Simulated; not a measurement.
**Hf2H3: a trial structure relaxed**

Where does Hf2H3 go from the start given, tetradymite type (R-3m, No. 166)?

Program: an electronic-structure code. Level of theory: DFT PBE, scalar-relativistic, plane waves, PAW. These are calculated values, not measurements.

### Step 1. The structure to begin with

The structure is trigonal, space group R-3m (No. 166). Conventional cell: a = 3.071 Å, b = 3.071 Å, c = 21.356 Å, α = 90.00°, β = 90.00°, γ = 120.00°. Hf (site symmetry 3m) is surrounded by 6 H at 2.15 to 2.27 Å. H (site symmetry -3m) is surrounded by 6 Hf at 2.27 Å. H (site symmetry 3m) is surrounded by 3 Hf at 2.15 Å.

Coordinates:

```
CELL_PARAMETERS angstrom
1.53566 0.88661 7.11855
-1.53566 0.88661 7.11855
0.00000 -1.77322 7.11855
ATOMIC_POSITIONS crystal
Hf 0.40000 0.40000 0.40000
Hf 0.60000 0.60000 0.60000
H 0.00000 0.00000 0.00000
H 0.20950 0.20950 0.20950
H 0.79050 0.79050 0.79050
```

### Step 2. A first look at the start

input.yaml

```yaml
crystal:
  lattice:
    - [1.5356568593, 0.8866119011, 7.1185485134]
    - [-1.5356568593, 0.8866119011, 7.1185485134]
    - [0.0, -1.7732238022, 7.1185485134]
  atoms:
    - { symbol: Hf, position: [0.4, 0.4, 0.4] }
    - { symbol: Hf, position: [0.6, 0.6, 0.6] }
    - { symbol: H, position: [0.0, 0.0, 0.0] }
    - { symbol: H, position: [0.2095, 0.2095, 0.2095] }
    - { symbol: H, position: [0.7905, 0.7905, 0.7905] }
basis:
  ecutwfc: 420
kpoints:
  mp_grid: { grid: [6, 6, 6] }
hamiltonian:
  xc: pbe
scf:
  occupations: { method: gaussian, width: 0.1 }
  lower_state_search: "off"
output:
  forces: true
  stress: true
  eigenvalues: true
```

The run is started by

```sh
dft run input.yaml --threads 1 --pin off --max-ram 2560MiB --backend cpu --events-out ev --progress --plain --runs-dir out
```

The program printed (excerpt; [...] marks lines left out):

```text
Warning: RAYON_NUM_THREADS=1 ignored (pool sized by the plan → 1); use --threads N
[...]
Pseudopotentials: kind: paw
Pseudopotential: Hf, paw, valence charge 26, recommended cutoff 420 eV (normal), Hf.paw
Pseudopotential: H, paw, valence charge 1, recommended cutoff 420 eV (normal), H.paw
Functional definition: PBE
[...]
Crystal: 5 atoms, lattice volume = 58.153 Å³
Basis set: ecut = 420 eV, 1109 PW (Γ), FFT grids on a1−a3, a2−a3, a3, exchange–correlation on 48×48×100 points (8 copies of the dense FFT grid, shifted against one another)
Bands: 33, of which v1, the nominal top of the filled ones, is band 28 counted from 1 (27 counted from 0)
Symmetry: 12 space group operations
[...]
SCF converged after 8 iterations
Free energy (F): -31490.844946 eV
[...]
E sigma→0 (E₀):  -31490.832416 eV
Entropy (-TS):   -0.025060 eV (-5.012 meV/atom)
Fermi energy:    15.534644 eV
[...]
--- Forces (eV/Å), atoms counted from 1 ---
  atom   1  Hf     0.00000000     0.00000000    -0.20627065
  atom   2  Hf     0.00000000    -0.00000000     0.20627065
  atom   3  H     -0.00000000     0.00000000    -0.00000000
  atom   4  H      0.00000000    -0.00000000     0.64201746
  atom   5  H      0.00000000     0.00000000    -0.64201746
[...]
--- Stress (GPa, compression-positive) ---
       -1.489270       0.000000       0.000000
        0.000000      -1.489270      -0.000000
        0.000000      -0.000000      -6.260677
  P = ⅓ Tr σ = -3.0797 GPa (-30.797 kbar)
--- Band table (eV; the first three rows and the last of 32) ---
[...]
```

Wall time 3.6 s (1 thread of Arm Neoverse V1, shared host); peak memory 0.34 GiB.

From the probe: pressure -3.1 GPa, largest force 0.64 eV/Å, gap on this mesh none (metal). With stress or forces this large, a rough relaxation on a coarse mesh goes ahead of the careful one.

(Continued in part 2 of 3.)
